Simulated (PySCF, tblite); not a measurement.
# C7H10FGeN: geometry, infrared bands and NMR shifts

What infrared bands and NMR shifts should C7H10FGeN (`[CH3][Ge@H]([CH2]F)[c]1ccncc1`) show?

Computed with tblite 0.8.0 and PySCF 2.14.0, with density-fitted response routines of our own, on a single molecule in the gas phase. Atoms count from 0, in the outputs and in this text.

### Step 1. The molecule as given

20 atoms, charge 0, multiplicity 1; geometry from: force field or distance geometry start.

Bonds of the start (Å): C0–Ge1 1.92, Ge1–C2 1.93, C2–F3 1.35, Ge1–C4 1.91, C4–C5 1.38, C5–C6 1.39, C6–N7 1.36, N7–C8 1.35, C8–C9 1.39, C9–C4 1.38, C0–H10 1.13, C0–H11 1.10, C0–H12 1.12, Ge1–H13 1.56, C2–H14 1.11, C2–H15 1.10, C5–H16 1.08, C6–H17 1.09, C8–H18 1.07, C9–H19 1.07.

### Step 2. Relaxing the molecule with GFN2-xTB

What the job is given:

```
{"job": {"kind": "relax", "xc": "GFN2-xTB", "basis": "xTB"}, "charge": 0, "multiplicity": 1}
C     -2.292300     1.331500     0.393800
Ge    -1.218300     0.077400    -0.589100
C     -1.864100    -1.745400    -0.529300
F     -1.671800    -2.352200     0.657700
C      0.624600     0.104700    -0.076600
C      1.042900     0.093800     1.241700
C      2.401700     0.123000     1.555700
N      3.338700     0.161600     0.577300
C      2.974700     0.166400    -0.721100
C      1.622300     0.143200    -1.029000
H     -2.675900     2.109400    -0.334700
H     -1.729000     1.897200     1.146000
H     -3.190500     0.901000     0.897400
H     -1.270500     0.502400    -2.091000
H     -1.292300    -2.297500    -1.308500
H     -2.923200    -1.738600    -0.839900
H      0.333000     0.068600     2.051500
H      2.743600     0.105500     2.588000
H      3.687400     0.202100    -1.524900
H      1.353900     0.156500    -2.068000
```

On the command line:

```bash
OMP_NUM_THREADS=1 python probes_run.py task.json out
```

One launch serves the whole session: the jobs run in the order shown.

The program printed:

```text
step      E/eV     max force
  0    -805.70519    2.340
  1    -805.92101    0.987
  2    -805.98517    0.734
  3    -806.02253    0.522
  4    -806.04832    0.412
  5    -806.06637    0.387
  6    -806.08111    0.298
  7    -806.09206    0.270
  8    -806.09921    0.201
  9    -806.10362    0.140
 10    -806.10675    0.138
 11    -806.10899    0.108
 12    -806.11052    0.094
 13    -806.11172    0.092
 14    -806.11287    0.078
 15    -806.11401    0.115
 16    -806.11508    0.118
 17    -806.11604    0.074
 18    -806.11699    0.077
 19    -806.11806    0.099
 20    -806.11936    0.156
 21    -806.12095    0.162
 22    -806.12285    0.117
 23    -806.12506    0.117
 24    -806.12747    0.150
 25    -806.12983    0.186
 26    -806.13183    0.143
 27    -806.13328    0.093
 28    -806.13427    0.074
 29    -806.13501    0.083
 30    -806.13554    0.070
 31    -806.13589    0.041
 32    -806.13610    0.031
 33    -806.13623    0.030
 34    -806.13634    0.028
 35    -806.13645    0.029
 36    -806.13657    0.027
 37    -806.13666    0.020
 38    -806.13673    0.021
 39    -806.13680    0.021
 40    -806.13689    0.022
 41    -806.13700    0.027
 42    -806.13711    0.026
 43    -806.13721    0.028
 44    -806.13731    0.025
 45    -806.13744    0.033
 46    -806.13758    0.040
 47    -806.13772    0.033
 48    -806.13784    0.025
 49    -806.13796    0.025
 50    -806.13811    0.030
 51    -806.13830    0.040
 52    -806.13854    0.036
 53    -806.13879    0.039
 54    -806.13903    0.041
 55    -806.13926    0.045
 56    -806.13944    0.044
 57    -806.13957    0.029
 58    -806.13967    0.019
 59    -806.13975    0.021
 60    -806.13982    0.026
 61    -806.13989    0.023
 62    -806.13996    0.021
 63    -806.14005    0.021
 64    -806.14015    0.027
 65    -806.14024    0.028
 66    -806.14033    0.026
 67    -806.14043    0.024
 68    -806.14055    0.031
 69    -806.14072    0.042
 70    -806.14091    0.045
 71    -806.14110    0.032
 72    -806.14128    0.032
 73    -806.14145    0.032
 74    -806.14163    0.038
 75    -806.14192    0.060
 76    -806.14225    0.051
 77    -806.14309    0.057
 78    -806.14367    0.071
 79    -806.14400    0.060
 80    -806.14433    0.045
 81    -806.14465    0.050
 82    -806.14515    0.069
 83    -806.14591    0.095
 84    -806.14688    0.094
 85    -806.14777    0.110
 86    -806.14704    0.189
 87    -806.14935    0.152
 88    -806.14998    0.059
 89    -806.15088    0.076
 90    -806.15114    0.246
 91    -806.15316    0.074
 92    -806.15394    0.064
 93    -806.15362    0.242
 94    -806.15555    0.047
 95    -806.15610    0.047
 96    -806.15708    0.152
 97    -806.15802    0.050
 98    -806.15853    0.047
 99    -806.15946    0.063
100    -806.15996    0.067
101    -806.16067    0.056
102    -806.16120    0.043
103    -806.16155    0.033
104    -806.16173    0.035
105    -806.16187    0.027
106    -806.16202    0.028
107    -806.16227    0.032
108    -806.16257    0.036
109    -806.16295    0.037
110    -806.16335    0.042
111    -806.16374    0.055
112    -806.16422    0.055
113    -806.16487    0.057
114    -806.16582    0.057
115    -806.16661    0.087
116    -806.16715    0.099
117    -806.16759    0.058
118    -806.16789    0.040
119    -806.16828    0.032
120    -806.16859    0.029
121    -806.16882    0.036
122    -806.16897    0.063
123    -806.16916    0.043
124    -806.16955    0.039
125    -806.17008    0.042
126    -806.17072    0.054
127    -806.17125    0.046
128    -806.17166    0.034
129    -806.17193    0.033
130    -806.17208    0.042
131    -806.17222    0.028
132    -806.17236    0.024
133    -806.17249    0.020
134    -806.17264    0.020
135    -806.17275    0.028
136    -806.17282    0.021
137    -806.17287    0.015
138    -806.17292    0.013
139    -806.17297    0.016
140    -806.17301    0.016
141    -806.17305    0.013
142    -806.17308    0.010
143    -806.17310    0.012
144    -806.17313    0.014
145    -806.17316    0.015
146    -806.17319    0.017
147    -806.17323    0.018
148    -806.17326    0.021
149    -806.17331    0.023
150    -806.17336    0.025
151    -806.17342    0.024
152    -806.17349    0.020
153    -806.17357    0.021
154    -806.17366    0.027
155    -806.17374    0.018
156    -806.17380    0.018
157    -806.17385    0.010
158    -806.17388    0.009
```

Step by step: (not every step is listed)

```tsv
step	energy from step 0 (eV)	largest force (eV/Å)
0	0.0000	2.3403
1	-0.2158	0.9865
2	-0.2800	0.7339
3	-0.3173	0.5218
4	-0.3431	0.4115
5	-0.3612	0.3872
6	-0.3759	0.2984
7	-0.3869	0.2700
8	-0.3940	0.2013
22	-0.4177	0.1171
36	-0.4314	0.0269
50	-0.4329	0.0301
64	-0.4350	0.0274
78	-0.4385	0.0712
92	-0.4488	0.0638
106	-0.4568	0.0285
120	-0.4634	0.0289
134	-0.4674	0.0198
148	-0.4681	0.0208
153	-0.4684	0.0215
154	-0.4685	0.0270
155	-0.4685	0.0181
156	-0.4686	0.0181
157	-0.4687	0.0105
158	-0.4687	0.0088
```

Close pairs (by a distance rule), those that changed most:

```tsv
bond	before (Å)	after (Å)	change (Å)
Ge1–C2	1.935	2.005	+0.070
Ge1–C4	1.913	1.971	+0.058
C0–Ge1	1.922	1.974	+0.053
C0–H10	1.133	1.087	-0.046
Ge1–H13	1.562	1.517	-0.044
C2–F3	1.347	1.381	+0.034
C6–N7	1.355	1.322	-0.033
C0–H12	1.116	1.087	-0.029
```

The next job starts from the end point, and lists it.

### Step 3. Harmonic vibrations with GFN2-xTB

What the job is given:

```
{"job": {"kind": "ir", "xc": "GFN2-xTB", "basis": "xTB"}, "charge": 0, "multiplicity": 1}
C     -2.294416     1.371093     0.371698
Ge    -1.202201     0.157782    -0.738178
C     -1.946510    -1.694057    -0.545555
F     -1.918857    -2.013384     0.797636
C      0.685496     0.139203    -0.172963
C      1.023865    -0.028011     1.164484
C      2.362629    -0.048345     1.520882
N      3.347948     0.084670     0.649699
C      3.031431     0.242015    -0.623621
C      1.724934     0.276319    -1.084837
H     -3.311878     1.424235    -0.005981
H     -1.876925     2.374212     0.385729
H     -2.328396     0.998836     1.392854
H     -1.256915     0.518041    -2.211097
H     -1.357966    -2.453546    -1.063486
H     -2.987810    -1.768629    -0.865926
H      0.253177    -0.147089     1.913196
H      2.665359    -0.176531     2.552502
H      3.868565     0.346480    -1.302668
H      1.513321     0.407387    -2.137404
```

The program printed:

```text
mode    cm-1     km/mol
  1      11.8      0.24
  2      40.3      3.32
  3      69.3      0.98
  4      93.4      2.25
  5     119.0      0.41
  6     141.6      0.37
  7     172.5      1.57
  8     202.5      3.66
  9     275.1     15.56
 10     281.3     16.46
 11     316.4      0.03
 12     452.1     24.44
 13     532.0      5.98
 14     579.5     16.54
 15     609.3     91.30
 16     628.0      1.22
 17     647.0     41.31
 18     662.5     92.90
 19     694.4     16.32
 20     711.4     36.61
 21     768.7      3.43
 22     794.7    136.74
 23     807.9    102.82
 24     883.0      0.09
 25     910.6      0.53
 26     921.2      0.02
 27     994.7     15.78
 28    1007.4     54.49
 29    1098.0      1.99
 30    1114.1      5.93
 31    1116.2      4.27
 32    1182.6     21.58
 33    1206.4      2.07
 34    1234.8     12.17
 35    1261.0      1.11
 36    1277.5      3.90
 37    1317.9      4.02
 38    1364.9     20.47
 39    1424.8      0.76
 40    1447.3      8.96
 41    1449.4      2.83
 42    1452.3      0.88
 43    1548.5      3.07
 44    1572.5     77.89
 45    1894.5    432.29
 46    2948.7     32.99
 47    2955.8     23.05
 48    3012.5     12.51
 49    3019.2     10.30
 50    3021.3     28.61
 51    3044.3     23.32
 52    3049.5     20.28
 53    3054.1     48.51
 54    3061.3     44.16
```

The strongest bands and the atoms that carry them (share of the mass-weighted mode):

```tsv
cm⁻¹	km/mol	atoms
609	91.3	H13 66 %, H12 10 %
662	92.9	H13 61 %
795	136.7	H10 33 %, H11 31 %, C0 15 %
808	102.8	H12 38 %, C0 16 %, H13 16 %, H11 15 %
1007	54.5	C2 53 %, F3 42 %
1572	77.9	C6 23 %, C8 23 %, C5 19 %, C9 19 %
1894	432.3	H13 99 %
3054	48.5	H19 54 %, H18 37 %
```

### Step 4. Shielding tensors: PBE0/pcSseg-1

The job, as its differences from that of step 3:

```diff
@@ -1,2 +1,2 @@
-{"job": {"kind": "ir", "xc": "GFN2-xTB", "basis": "xTB"}, "charge": 0, "multiplicity": 1}
+{"job": {"kind": "nmr", "xc": "PBE0", "basis": "pcSseg-1"}, "charge": 0, "multiplicity": 1}
 C     -2.294416     1.371093     0.371698
```

Level: GIAO PBE0/pcSseg-1 NMR shielding, non-relativistic, gas phase.

The program printed:

```text
coarse grid: 78816 points
cycle   1  E = -2503.2265466121  dE =  7.107e-01  |g| = 1.010e+00  |ddm| = 4.328e+00
cycle   2  E = -2503.1638288494  dE =  6.272e-02  |g| = 1.152e+00  |ddm| = 1.362e+00
cycle   3  E = -2503.3305445725  dE = -1.667e-01  |g| = 1.419e-01  |ddm| = 8.456e-01
cycle   4  E = -2503.3332516599  dE = -2.707e-03  |g| = 6.709e-02  |ddm| = 1.255e-01
cycle   5  E = -2503.3339740736  dE = -7.224e-04  |g| = 1.457e-02  |ddm| = 6.114e-02
cycle   6  E = -2503.3340179885  dE = -4.391e-05  |g| = 7.020e-03  |ddm| = 1.999e-02
cycle   7  E = -2503.3340291978  dE = -1.121e-05  |g| = 7.441e-04  |ddm| = 6.757e-03
cycle   8  E = -2503.3340292906  dE = -9.279e-08  |g| = 4.921e-04  |ddm| = 1.286e-03
final grid: 167816 points
cycle   9  E = -2503.3340359353  dE =  5.633e-08  |g| = 9.101e-04  |ddm| = 3.728e-03
cycle  10  E = -2503.3340353928  dE =  5.424e-07  |g| = 1.672e-03  |ddm| = 2.503e-03
cycle  11  E = -2503.3340361604  dE = -7.676e-07  |g| = 8.857e-05  |ddm| = 1.647e-03
cycle  12  E = -2503.3340361622  dE = -1.811e-09  |g| = 1.691e-05  |ddm| = 9.502e-05
cycle  13  E = -2503.3340361623  dE = -4.729e-11  |g| = 9.607e-06  |ddm| = 2.640e-05
converged SCF energy = -2503.3340361623

GIAO shielding tensors (ppm)
atom      isotropic    diamagn.    paramagn.     s11        s22        s33       span
  0 C      192.721     251.028     -58.308    182.725    194.799    200.638     17.913
  1 Ge    1412.903    2755.925   -1343.021   1356.387   1375.900   1506.423    150.037
  2 C      102.851     245.849    -142.998     53.402     84.697    170.453    117.051
  3 F      468.110     476.075      -7.965    408.949    484.864    510.518    101.570
  4 C       34.652     263.775    -229.123    -59.736    -22.926    186.619    246.355
  5 C       52.148     256.354    -204.206    -66.899     51.170    172.174    239.073
  6 C       31.993     251.598    -219.605    -79.025     27.927    147.076    226.101
  7 N      -94.985     331.792    -426.777   -416.292   -177.275    308.613    724.905
  8 C       32.031     251.096    -219.066    -78.229     27.788    146.533    224.763
  9 C       52.859     255.081    -202.222    -64.273     55.880    166.972    231.245
 10 H       31.201      28.421       2.780     25.860     27.459     40.285     14.425
 11 H       31.207      30.514       0.692     25.986     28.447     39.187     13.201
 12 H       30.567      31.286      -0.720     25.155     28.561     37.984     12.829
 13 H       27.057      30.559      -3.502     20.084     22.417     38.670     18.586
 14 H       26.522      29.839      -3.317     21.492     26.935     31.138      9.645
 15 H       26.518      28.367      -1.850     21.338     26.821     31.394     10.056
 16 H       24.095      35.219     -11.125     20.102     21.274     30.908     10.806
 17 H       22.760      29.445      -6.685     18.596     22.251     27.433      8.837
 18 H       22.739      28.409      -5.670     18.602     22.505     27.109      8.507
 19 H       24.100      33.731      -9.631     20.194     21.652     30.455     10.261
```

It took 2.3 min on 1 thread of Arm Neoverse N1, shared host; peak memory 1.1 GiB.

Shifts follow as δ = σ(reference) − σ, with reference shieldings (ppm) from runs at the same level and on the same kind of geometry: 1H TMS 31.72, 13C TMS 186.9, 19F CFCl3 170.9, 15N NH3 267.7, 73Ge GeMe4 1331. The references are single molecules in the gas phase, so shifts against H2O, NH3, PH3, H3PO4 or CFCl3 are not on the usual liquid scales and can be off by tens of ppm. Atoms listed in one row are averaged.

```tsv
atoms	environment	σ (ppm)	δ (ppm)
C6, C8	aromatic CH next to a ring nitrogen	32.0	154.9
C4	substituted aromatic carbon	34.7	152.3
C5, C9	aromatic CH	52.5	134.4
C2	sp3 CH2 bonded to F and Ge	102.9	84.1
C0	methyl carbon bonded to Ge	192.7	-5.8
H17, H18	hydrogen on an aromatic CH next to a ring nitrogen	22.75	8.97
H16, H19	hydrogen on an aromatic CH	24.10	7.62
H15	hydrogen on an sp3 CH2 bonded to F and Ge	26.52	5.20
H14	hydrogen on an sp3 CH2 bonded to F and Ge	26.52	5.20
H13	hydrogen on a germanium bonded to 3 C	27.06	4.66
H10, H11, H12	hydrogen on a methyl carbon bonded to Ge	30.99	0.73
Ge1	germanium bonded to 3 C, H	1413	-82
F3	fluorine on an sp3 carbon	468.1	-297.2
N7	pyridine-type ring nitrogen	-95.0	362.7
```

The run also stored atomic charges by several schemes (e):

```tsv
atoms	Mulliken	IAO	Hirshfeld	ESP fit
C0	-0.53	-0.67	-0.20	-0.57
Ge1	0.69	0.77	0.37	0.44
C2	-0.07	-0.20	-0.06	-0.16
F3	-0.34	-0.33	-0.13	-0.20
C4	-0.42	-0.21	-0.08	0.55
C5, C9	-0.14	-0.17	-0.06	-0.79
C6, C8	0.17	-0.01	0.02	0.63
N7	-0.41	-0.28	-0.16	-0.77
```

Mayer bond orders: C0–Ge1 1.04, Ge1–C2 0.92, C2–F3 0.84, Ge1–C4 0.82, C4–C5 1.39, C5–C6 1.40, C6–N7 1.48, N7–C8 1.48, C8–C9 1.40, C9–C4 1.40.

Ring of atoms C4, C5, C6, N7, C8, C9: NICS(0) -6.6, NICS(1) -11.2, NICS(1)zz -28.1 ppm (means of both faces).

The fields below are evaluated on a grid from the run's orbitals.

Frontier orbitals at PBE0/pcSseg-1, with the share of their density that lies nearest to each atom:

```tsv
orbital	energy (eV)	lies on
HOMO	-7.27	N7 57 %
LUMO	-1.01	C4 27 %; N7 22 %; C5, C8, C9 about 9 % each
```

ELF in a plane through or near 6 of the atoms.

Values, 10 rows by 14 columns:
```
0.00 0.00 0.00 0.00 0.00 0.00 0.00 0.00 0.00 0.00 0.00 0.00 0.00 0.00
0.00 0.00 0.00 0.00 0.00 0.00 0.00 0.00 0.00 0.00 0.00 0.00 0.00 0.00
0.00 0.00 0.00 0.01 0.08 0.07 0.05 0.00 0.08 0.92 0.30 0.00 0.00 0.00
0.00 0.00 0.11 0.15 0.50 0.55 0.43 0.02 0.36 1.00 0.62 0.03 0.00 0.00
0.00 0.04 0.78 0.71 0.35 0.34 0.81 0.20 0.44 0.65 0.43 0.30 0.00 0.00
0.00 0.00 0.06 0.65 0.50 0.64 0.17 0.65 0.61 0.26 0.06 0.00 0.00 0.00
0.00 0.01 0.82 0.97 0.75 0.50 0.49 0.35 0.26 0.31 0.03 0.00 0.00 0.00
0.00 0.00 0.84 0.79 0.05 0.85 0.47 0.07 0.79 0.34 0.01 0.00 0.00 0.00
0.00 0.00 0.00 0.00 0.00 0.09 0.02 0.01 0.14 0.03 0.00 0.00 0.00 0.00
0.00 0.00 0.00 0.00 0.00 0.00 0.00 0.00 0.00 0.00 0.00 0.00 0.00 0.00
```
The map spans 12.8 Å across and 9.4 Å up, centred on the molecule. Atoms in the plane (x, y in Å): Ge1 (1.2, -0.5), C4 (-0.7, -0.2), C8 (-3.0, -0.7), C9 (-1.7, -1.1), H12 (2.2, 1.8), H18 (-3.8, -1.4).

On the surface of density 0.002 e/bohr³ the electrostatic potential runs from -1.71 V near N7 to 1.06 V near H15.

### Step 5. Results

| quantity | value |
| --- | --- |
| strongest single infrared mode (GFN2-xTB) | 1894 cm⁻¹, 432 km/mol |
| zero-point energy (GFN2-xTB) | 92.1 kcal/mol |
| 13C shifts against TMS (PBE0/pcSseg-1, means over atoms taken as alike) | 154.9, 152.3, 134.4, 84.1, -5.8 ppm |
| 1H shifts against TMS (PBE0/pcSseg-1, means over atoms taken as alike) | 8.97, 7.62, 5.20, 5.20, 4.66, 0.73 ppm |
| 73Ge shifts against GeMe4 (PBE0/pcSseg-1) | -82 ppm |
| 19F shifts against CFCl3 (PBE0/pcSseg-1) | -297.2 ppm |
| 15N shifts against NH3 (PBE0/pcSseg-1) | 362.7 ppm |
| surface potential, least and greatest | -1.71 V and 1.06 V |

In words: Relaxing lowered the energy by 0.469 eV in 158 steps; the close pair that moved most is Ge1–C2, from 1.935 to 2.005 Å. All 54 modes are real, so the xTB geometry is a minimum. The strongest single mode, at 1894 cm⁻¹, moves mainly H13. GFN2-xTB is a fitted tight-binding method: band positions and strengths are rough. Its intensities can rank the bands wrongly. At PBE0/pcSseg-1: The largest span, 725 ppm, is at N7, where the paramagnetic term is -427 ppm. NICS(1)zz of -28 ppm above the planar ring from C4 marks a diatropic (aromatic) ring current. By nearest atom (PBE0/pcSseg-1), the HOMO sits on N7 57 % and the LUMO on C4 27 %; N7 22 %. Spin-orbit coupling is left out, which matters for shieldings and couplings at and beside the heavy atoms.
